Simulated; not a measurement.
**An Al vacancy in beta-gallia Al2O3, 119 atoms, charge −3**

Wanted: path and barrier of the jump (PBEsol and HSE06).

Method: density functional theory, PAW datasets, plane waves.

### Step 1. The starting cell

119 atoms (47 Al, 72 O); a = 11.813 Å, b = 8.757 Å, c = 11.270 Å, α = 90.00°, β = 104.07°, γ = 90.00°. All atoms were shaken off their sites by about 0.02 Å along each axis. Defect site 1: (0.409, 0.500, 0.602).

Steps to follow: (2) PBEsol relaxation at the single k point (¼, ¼, ¼), on 1 × NVIDIA GB200 with 8 threads of Arm Neoverse-V2; (3) HSE06 single point at the single k point (¼, ¼, ¼), on 1 × NVIDIA GB200 with 8 threads of Arm Neoverse-V2; (4) PBEsol band at the single k point (¼, ¼, ¼), on 1 × NVIDIA GB200 with 8 threads of Arm Neoverse-V2; (5) HSE06 single point at the single k point (¼, ¼, ¼), on 1 × NVIDIA GB200 with 8 threads of Arm Neoverse-V2.

### Step 2. PBEsol relaxation in the fixed cell

File in.yaml:

```yaml
crystal:
  lattice:
    - [11.812517, 0.000000, -0.029897]
    - [0.000000, 8.757462, 0.000000]
    - [-2.711616, 0.000000, 10.939057]
  atoms:
    - { symbol: Al, position: [0.408779, 0.164743, 0.106391] }
    - { symbol: Al, position: [0.406151, 0.172054, 0.602137] }
    - { symbol: Al, position: [0.408525, 0.502400, 0.101493] }
    - { symbol: Al, position: [0.408407, 0.836336, 0.102473] }
    - { symbol: Al, position: [0.408552, 0.832661, 0.601655] }
    - { symbol: Al, position: [0.159861, 0.164091, 0.158923] }
    - { symbol: Al, position: [0.157022, 0.169641, 0.658478] }
    - { symbol: Al, position: [0.158350, 0.500500, 0.159761] }
    - { symbol: Al, position: [0.154647, 0.499385, 0.658836] }
    - { symbol: Al, position: [0.155805, 0.830618, 0.156232] }
    - { symbol: Al, position: [0.155305, 0.830877, 0.656232] }
    - { symbol: Al, position: [0.089783, 0.999382, 0.397606] }
    - { symbol: Al, position: [0.092146, 0.997671, 0.901532] }
    - { symbol: Al, position: [0.090965, 0.330864, 0.397970] }
    - { symbol: Al, position: [0.090994, 0.334363, 0.901661] }
    - { symbol: Al, position: [0.089733, 0.665802, 0.396652] }
    - { symbol: Al, position: [0.091692, 0.665014, 0.898057] }
    - { symbol: Al, position: [0.907306, 0.000681, 0.101166] }
    - { symbol: Al, position: [0.909752, 0.002885, 0.603349] }
    - { symbol: Al, position: [0.907602, 0.330997, 0.097271] }
    - { symbol: Al, position: [0.908366, 0.328913, 0.601413] }
    - { symbol: Al, position: [0.909728, 0.662711, 0.103375] }
    - { symbol: Al, position: [0.907093, 0.667411, 0.601479] }
    - { symbol: Al, position: [0.658829, 0.999930, 0.156269] }
    - { symbol: Al, position: [0.657912, 0.994291, 0.656311] }
    - { symbol: Al, position: [0.656351, 0.330862, 0.160593] }
    - { symbol: Al, position: [0.659536, 0.333601, 0.660635] }
    - { symbol: Al, position: [0.658223, 0.667412, 0.163850] }
    - { symbol: Al, position: [0.658314, 0.669405, 0.659026] }
    - { symbol: Al, position: [0.341957, 0.000749, 0.339989] }
    - { symbol: Al, position: [0.342299, 0.999084, 0.840079] }
    - { symbol: Al, position: [0.341497, 0.336760, 0.343805] }
    - { symbol: Al, position: [0.340928, 0.332408, 0.844175] }
    - { symbol: Al, position: [0.342743, 0.668478, 0.339650] }
    - { symbol: Al, position: [0.341421, 0.666062, 0.840958] }
    - { symbol: Al, position: [0.591819, 0.165427, 0.397417] }
    - { symbol: Al, position: [0.590013, 0.168443, 0.898597] }
    - { symbol: Al, position: [0.589286, 0.497802, 0.397382] }
    - { symbol: Al, position: [0.591985, 0.502289, 0.897525] }
    - { symbol: Al, position: [0.589017, 0.835591, 0.399527] }
    - { symbol: Al, position: [0.588976, 0.836376, 0.895159] }
    - { symbol: Al, position: [0.843289, 0.171902, 0.343626] }
    - { symbol: Al, position: [0.839728, 0.168470, 0.840455] }
    - { symbol: Al, position: [0.841534, 0.496682, 0.339392] }
    - { symbol: Al, position: [0.840721, 0.496723, 0.840304] }
    - { symbol: Al, position: [0.843173, 0.830814, 0.343389] }
    - { symbol: Al, position: [0.841540, 0.833651, 0.842060] }
    - { symbol: O, position: [0.338440, 0.168900, 0.445620] }
    - { symbol: O, position: [0.334722, 0.169381, 0.944325] }
    - { symbol: O, position: [0.338337, 0.502669, 0.444087] }
    - { symbol: O, position: [0.337742, 0.500264, 0.942970] }
    - { symbol: O, position: [0.338576, 0.832250, 0.447676] }
    - { symbol: O, position: [0.336671, 0.834663, 0.948111] }
    - { symbol: O, position: [0.324958, 0.167496, 0.218750] }
    - { symbol: O, position: [0.324791, 0.167438, 0.715717] }
    - { symbol: O, position: [0.327564, 0.498284, 0.216692] }
    - { symbol: O, position: [0.325552, 0.500076, 0.719239] }
    - { symbol: O, position: [0.322068, 0.833442, 0.215059] }
    - { symbol: O, position: [0.327720, 0.830798, 0.717630] }
    - { symbol: O, position: [0.005430, 0.169561, 0.372786] }
    - { symbol: O, position: [0.009758, 0.169429, 0.871783] }
    - { symbol: O, position: [0.002669, 0.499355, 0.371438] }
    - { symbol: O, position: [0.002707, 0.500620, 0.870641] }
    - { symbol: O, position: [0.003456, 0.831800, 0.371043] }
    - { symbol: O, position: [0.007733, 0.830115, 0.877759] }
    - { symbol: O, position: [0.158985, 0.999022, 0.053472] }
    - { symbol: O, position: [0.160648, 0.001489, 0.556679] }
    - { symbol: O, position: [0.163387, 0.335487, 0.052002] }
    - { symbol: O, position: [0.161528, 0.333909, 0.554568] }
    - { symbol: O, position: [0.160195, 0.668573, 0.052466] }
    - { symbol: O, position: [0.162253, 0.665905, 0.555302] }
    - { symbol: O, position: [0.835620, 0.001672, 0.445539] }
    - { symbol: O, position: [0.837917, 0.001439, 0.944769] }
    - { symbol: O, position: [0.838888, 0.334080, 0.442814] }
    - { symbol: O, position: [0.840233, 0.336325, 0.948192] }
    - { symbol: O, position: [0.838364, 0.666366, 0.442686] }
    - { symbol: O, position: [0.836994, 0.663072, 0.944908] }
    - { symbol: O, position: [0.173081, 0.999454, 0.286219] }
    - { symbol: O, position: [0.170199, 0.000671, 0.783203] }
    - { symbol: O, position: [0.173100, 0.336059, 0.281695] }
    - { symbol: O, position: [0.172101, 0.333708, 0.782825] }
    - { symbol: O, position: [0.172383, 0.665914, 0.281208] }
    - { symbol: O, position: [0.174447, 0.665114, 0.779929] }
    - { symbol: O, position: [0.825186, 0.000709, 0.213274] }
    - { symbol: O, position: [0.826357, 0.999106, 0.717781] }
    - { symbol: O, position: [0.825592, 0.335941, 0.217302] }
    - { symbol: O, position: [0.825877, 0.332764, 0.716089] }
    - { symbol: O, position: [0.827800, 0.664276, 0.216799] }
    - { symbol: O, position: [0.827557, 0.663783, 0.715468] }
    - { symbol: O, position: [0.494765, 0.004319, 0.129278] }
    - { symbol: O, position: [0.495192, 0.997663, 0.627129] }
    - { symbol: O, position: [0.494847, 0.334495, 0.127115] }
    - { symbol: O, position: [0.496319, 0.331228, 0.629481] }
    - { symbol: O, position: [0.493359, 0.662903, 0.128935] }
    - { symbol: O, position: [0.494868, 0.668236, 0.629454] }
    - { symbol: O, position: [0.504376, 0.998020, 0.370310] }
    - { symbol: O, position: [0.504444, 0.997772, 0.872623] }
    - { symbol: O, position: [0.504960, 0.332910, 0.369273] }
    - { symbol: O, position: [0.506486, 0.336003, 0.871422] }
    - { symbol: O, position: [0.505403, 0.666462, 0.374024] }
    - { symbol: O, position: [0.505599, 0.664196, 0.874385] }
    - { symbol: O, position: [0.657932, 0.168739, 0.054702] }
    - { symbol: O, position: [0.658923, 0.165772, 0.553402] }
    - { symbol: O, position: [0.660350, 0.499986, 0.057944] }
    - { symbol: O, position: [0.664060, 0.498037, 0.555609] }
    - { symbol: O, position: [0.656238, 0.834141, 0.053667] }
    - { symbol: O, position: [0.658626, 0.831856, 0.553841] }
    - { symbol: O, position: [0.674004, 0.163635, 0.282159] }
    - { symbol: O, position: [0.671059, 0.165440, 0.783702] }
    - { symbol: O, position: [0.673900, 0.498990, 0.281407] }
    - { symbol: O, position: [0.675753, 0.498940, 0.781986] }
    - { symbol: O, position: [0.674110, 0.829044, 0.285456] }
    - { symbol: O, position: [0.673382, 0.832787, 0.784704] }
    - { symbol: O, position: [0.997959, 0.164747, 0.126453] }
    - { symbol: O, position: [0.996073, 0.168135, 0.631036] }
    - { symbol: O, position: [0.995499, 0.502794, 0.129361] }
    - { symbol: O, position: [0.996231, 0.501483, 0.626896] }
    - { symbol: O, position: [0.996873, 0.837114, 0.131394] }
    - { symbol: O, position: [0.995406, 0.833895, 0.632116] }
  symmetry: { detect: false }
kpoints:
  mp_grid: { grid: [1, 1, 1], shift: [0.25, 0.25, 0.25] }
hamiltonian:
  xc: pbesol
total_charge: -3
scf:
  occupations: { method: fermi_dirac, width: 0.01 }
relax:
  f_tol: 0.03
  max_steps: 80
  escape_saddle: false
  adjacent_minimum: "off"
output:
  forces: true
  eigenvalues: true
  populations: true
  charged_corrections: { epsilon: 10.2 }
```

On the command line:

```console
$ dft run in.yaml --threads 8 --pin off --max-ram 118750MiB --runs-dir r --events-out ev --progress --plain --backend cuda --devices 0, --max-vram 170GiB
```

Only the run's report was kept, not its log:

```
                           item             value
                    plane waves             22079
                       k points                 1
                          bands               407
                      electrons               576
SCF iterations of the last step                 7
               free energy (eV)       -65183.2763
        E at zero smearing (eV)       -65183.2763
              Fermi energy (eV)             9.751
           largest force (eV/Å)  0.013 on atom 34
             monopole term (eV)             1.695
```

Wall time 6.1 s (1 × NVIDIA GB200 with 8 threads of Arm Neoverse-V2, shared host); peak host memory 1.9 GiB.

Recorded steps of the relaxation:

```csv
accepted step,energy change (eV),largest force component (eV/Å),SCF cycles
1,0.000,4.289,8
2,-3.535,2.403,6
3,-4.662,0.860,7
4,-4.934,0.059,6
5,-4.934,0.059,4
6,-4.937,0.013,7
```

Largest shifts, less the median shift:

| atom | shift (Å) | dx | dy | dz |
| --- | --- | --- | --- | --- |
| O50 | 0.233 | -0.204 | -0.024 | -0.110 |
| O107 | 0.161 | 0.154 | 0.046 | -0.005 |
| O95 | 0.157 | 0.132 | 0.083 | 0.017 |
| O103 | 0.152 | 0.150 | -0.026 | 0.000 |
| O57 | 0.147 | -0.100 | -0.001 | 0.108 |
| O93 | 0.140 | 0.114 | -0.080 | 0.016 |
| Al34 | 0.136 | -0.057 | -0.065 | 0.105 |
| Al9 | 0.133 | 0.130 | 0.005 | -0.026 |

Neighbours of the vacant site, before and after:

```csv
atom,before (Å),after (Å),own shift (Å)
O95,1.772,1.917,0.159
O93,1.785,1.917,0.142
O50,1.772,1.927,0.229
O57,1.833,1.984,0.151
Al5,2.913,2.830,0.089
Al2,2.872,2.831,0.071
Al9,3.223,3.091,0.133
Al34,3.224,3.098,0.140
```

Spacing of the frontier levels at the single k point (¼, ¼, ¼): 4.07 eV (7.716 to 11.787 eV).

### Step 3. HSE06 single point

File in.yaml:

```yaml
crystal:
  lattice:
    - [11.812517, 0.000000, -0.029897]
    - [0.000000, 8.757462, 0.000000]
    - [-2.711616, 0.000000, 10.939057]
  atoms:
    - { symbol: Al, position: [0.407792, 0.166869, 0.101036] }
    - { symbol: Al, position: [0.411214, 0.176714, 0.602833] }
    - { symbol: Al, position: [0.410400, 0.499937, 0.103275] }
    - { symbol: Al, position: [0.407785, 0.833002, 0.101046] }
    - { symbol: Al, position: [0.411207, 0.823153, 0.602831] }
    - { symbol: Al, position: [0.158720, 0.166915, 0.159447] }
    - { symbol: Al, position: [0.156401, 0.166630, 0.659867] }
    - { symbol: Al, position: [0.160064, 0.499960, 0.158270] }
    - { symbol: Al, position: [0.165344, 0.499965, 0.657052] }
    - { symbol: Al, position: [0.158740, 0.833024, 0.159454] }
    - { symbol: Al, position: [0.156406, 0.833303, 0.659880] }
    - { symbol: Al, position: [0.090337, 0.999976, 0.398487] }
    - { symbol: Al, position: [0.089813, 0.999968, 0.898227] }
    - { symbol: Al, position: [0.094548, 0.334639, 0.398180] }
    - { symbol: Al, position: [0.088872, 0.332655, 0.897576] }
    - { symbol: Al, position: [0.094545, 0.665310, 0.398194] }
    - { symbol: Al, position: [0.088867, 0.667269, 0.897591] }
    - { symbol: Al, position: [0.909375, 0.999972, 0.102181] }
    - { symbol: Al, position: [0.904935, 0.999968, 0.601460] }
    - { symbol: Al, position: [0.910317, 0.333265, 0.102132] }
    - { symbol: Al, position: [0.909156, 0.334123, 0.602465] }
    - { symbol: Al, position: [0.910333, 0.666671, 0.102132] }
    - { symbol: Al, position: [0.909167, 0.665819, 0.602481] }
    - { symbol: Al, position: [0.657117, 0.999938, 0.158383] }
    - { symbol: Al, position: [0.654954, 0.999968, 0.658605] }
    - { symbol: Al, position: [0.657049, 0.333969, 0.157268] }
    - { symbol: Al, position: [0.655741, 0.334173, 0.656551] }
    - { symbol: Al, position: [0.657045, 0.665919, 0.157246] }
    - { symbol: Al, position: [0.655762, 0.665715, 0.656574] }
    - { symbol: Al, position: [0.341685, 0.999958, 0.342856] }
    - { symbol: Al, position: [0.341059, 0.999950, 0.838618] }
    - { symbol: Al, position: [0.340387, 0.338819, 0.349782] }
    - { symbol: Al, position: [0.339552, 0.338750, 0.837116] }
    - { symbol: Al, position: [0.340371, 0.661043, 0.349777] }
    - { symbol: Al, position: [0.339545, 0.661129, 0.837134] }
    - { symbol: Al, position: [0.591320, 0.166980, 0.400621] }
    - { symbol: Al, position: [0.589517, 0.167074, 0.896009] }
    - { symbol: Al, position: [0.588479, 0.499949, 0.402220] }
    - { symbol: Al, position: [0.585900, 0.499932, 0.891182] }
    - { symbol: Al, position: [0.591319, 0.832883, 0.400632] }
    - { symbol: Al, position: [0.589507, 0.832761, 0.895997] }
    - { symbol: Al, position: [0.842817, 0.167154, 0.341153] }
    - { symbol: Al, position: [0.841025, 0.165739, 0.841397] }
    - { symbol: Al, position: [0.842371, 0.499974, 0.341574] }
    - { symbol: Al, position: [0.840703, 0.499943, 0.841223] }
    - { symbol: Al, position: [0.842819, 0.832763, 0.341152] }
    - { symbol: Al, position: [0.841018, 0.834162, 0.841394] }
    - { symbol: O, position: [0.335146, 0.165472, 0.444916] }
    - { symbol: O, position: [0.337772, 0.166468, 0.944493] }
    - { symbol: O, position: [0.318998, 0.499935, 0.434561] }
    - { symbol: O, position: [0.335178, 0.499933, 0.950632] }
    - { symbol: O, position: [0.335150, 0.834415, 0.444904] }
    - { symbol: O, position: [0.337777, 0.833417, 0.944497] }
    - { symbol: O, position: [0.326215, 0.164772, 0.216324] }
    - { symbol: O, position: [0.324456, 0.165222, 0.716507] }
    - { symbol: O, position: [0.325000, 0.499948, 0.212325] }
    - { symbol: O, position: [0.319534, 0.499953, 0.729606] }
    - { symbol: O, position: [0.326212, 0.835136, 0.216322] }
    - { symbol: O, position: [0.324444, 0.834682, 0.716506] }
    - { symbol: O, position: [0.005515, 0.168004, 0.370009] }
    - { symbol: O, position: [0.003373, 0.165680, 0.873100] }
    - { symbol: O, position: [0.005975, 0.499974, 0.369891] }
    - { symbol: O, position: [0.003709, 0.499960, 0.872518] }
    - { symbol: O, position: [0.005519, 0.831928, 0.370009] }
    - { symbol: O, position: [0.003376, 0.834242, 0.873090] }
    - { symbol: O, position: [0.159928, 0.999970, 0.054766] }
    - { symbol: O, position: [0.156882, 0.999965, 0.555288] }
    - { symbol: O, position: [0.159059, 0.332216, 0.053543] }
    - { symbol: O, position: [0.156567, 0.330175, 0.555346] }
    - { symbol: O, position: [0.159063, 0.667710, 0.053551] }
    - { symbol: O, position: [0.156562, 0.669766, 0.555354] }
    - { symbol: O, position: [0.840860, 0.999966, 0.443062] }
    - { symbol: O, position: [0.839404, 0.999957, 0.947073] }
    - { symbol: O, position: [0.840719, 0.333427, 0.444422] }
    - { symbol: O, position: [0.839368, 0.332938, 0.946413] }
    - { symbol: O, position: [0.840722, 0.666509, 0.444433] }
    - { symbol: O, position: [0.839392, 0.666973, 0.946411] }
    - { symbol: O, position: [0.171687, 0.999964, 0.282393] }
    - { symbol: O, position: [0.170899, 0.999963, 0.783175] }
    - { symbol: O, position: [0.169335, 0.328792, 0.277513] }
    - { symbol: O, position: [0.168295, 0.326082, 0.783363] }
    - { symbol: O, position: [0.169323, 0.671115, 0.277510] }
    - { symbol: O, position: [0.168284, 0.673819, 0.783366] }
    - { symbol: O, position: [0.826414, 0.999954, 0.216407] }
    - { symbol: O, position: [0.827789, 0.999959, 0.719809] }
    - { symbol: O, position: [0.826210, 0.333893, 0.215965] }
    - { symbol: O, position: [0.827716, 0.332887, 0.718646] }
    - { symbol: O, position: [0.826213, 0.666007, 0.215956] }
    - { symbol: O, position: [0.827723, 0.666989, 0.718653] }
    - { symbol: O, position: [0.494715, 0.999942, 0.128284] }
    - { symbol: O, position: [0.492734, 0.999944, 0.625379] }
    - { symbol: O, position: [0.495695, 0.332166, 0.129731] }
    - { symbol: O, position: [0.506573, 0.322119, 0.631517] }
    - { symbol: O, position: [0.495692, 0.667718, 0.129736] }
    - { symbol: O, position: [0.506592, 0.677778, 0.631561] }
    - { symbol: O, position: [0.505599, 0.999933, 0.372213] }
    - { symbol: O, position: [0.504462, 0.999917, 0.871560] }
    - { symbol: O, position: [0.504569, 0.332553, 0.371756] }
    - { symbol: O, position: [0.503622, 0.331961, 0.875548] }
    - { symbol: O, position: [0.504550, 0.667315, 0.371738] }
    - { symbol: O, position: [0.503609, 0.667871, 0.875534] }
    - { symbol: O, position: [0.661044, 0.166056, 0.054268] }
    - { symbol: O, position: [0.671817, 0.162766, 0.553987] }
    - { symbol: O, position: [0.659011, 0.499936, 0.051898] }
    - { symbol: O, position: [0.672033, 0.499946, 0.553818] }
    - { symbol: O, position: [0.661045, 0.833816, 0.054251] }
    - { symbol: O, position: [0.671836, 0.837129, 0.553997] }
    - { symbol: O, position: [0.673670, 0.166591, 0.283443] }
    - { symbol: O, position: [0.676813, 0.162562, 0.786521] }
    - { symbol: O, position: [0.672616, 0.499960, 0.283826] }
    - { symbol: O, position: [0.676762, 0.499966, 0.785370] }
    - { symbol: O, position: [0.673665, 0.833317, 0.283432] }
    - { symbol: O, position: [0.676815, 0.837335, 0.786517] }
    - { symbol: O, position: [0.994480, 0.166008, 0.128485] }
    - { symbol: O, position: [0.991824, 0.165218, 0.628442] }
    - { symbol: O, position: [0.995304, 0.499967, 0.128213] }
    - { symbol: O, position: [0.995612, 0.499974, 0.628957] }
    - { symbol: O, position: [0.994487, 0.833943, 0.128471] }
    - { symbol: O, position: [0.991826, 0.834732, 0.628452] }
  symmetry: { detect: false }
kpoints:
  mp_grid: { grid: [1, 1, 1], shift: [0.25, 0.25, 0.25] }
hamiltonian:
  xc: hse06
total_charge: -3
scf:
  occupations: { method: fermi_dirac, width: 0.01 }
output:
  forces: true
  eigenvalues: true
  populations: true
  charged_corrections: { epsilon: 10.2 }
  eigenstates: { kpoints: [[0.25, 0.25, 0.25]], e_range: [-6.0, 6.0], localisation: true }
```

On the command line:

```console
$ dft run in.yaml --threads 8 --pin off --max-ram 118750MiB --runs-dir r --events-out ev --progress --plain --backend cuda --devices 0, --max-vram 170GiB
```

Only the run's report was kept, not its log:

```csv
item,value
plane waves,22079
k points,1
bands,407
electrons,576
SCF iterations,15
outer exchange loops,2
free energy (eV),-66277.5281
E at zero smearing (eV),-66277.5281
Fermi energy (eV),9.579
largest force (eV/Å),0.373 on atom 50
monopole term (eV),1.695
```

It took 25 s on 1 × NVIDIA GB200 with 8 threads of Arm Neoverse-V2, shared host; peak host memory 4 GiB.

At the single k point (¼, ¼, ¼) the filled levels end at 6.625 eV and the empty ones begin at 12.533 eV, a spacing of 5.91 eV.

The states next to the gap (eigenstates.tsv), from the top filled level:

```
level (eV)  spin  filling  atoms sharing it  main element  its share  largest atom
     -0.34  both     2.00               4.9             O       0.94    O93 (0.31)
     -0.28  both     2.00               3.6             O       0.94    O95 (0.39)
     -0.24  both     2.00               3.7             O       0.94    O93 (0.38)
      0.00  both     2.00               3.2             O       0.95    O50 (0.52)
      5.91  both     0.00             106.9             O       0.62             –
```

The largest force by HSE06 is 0.37 eV/Å, on O50: the geometry is not this level's minimum.

(Continued in part 2 of 2.)
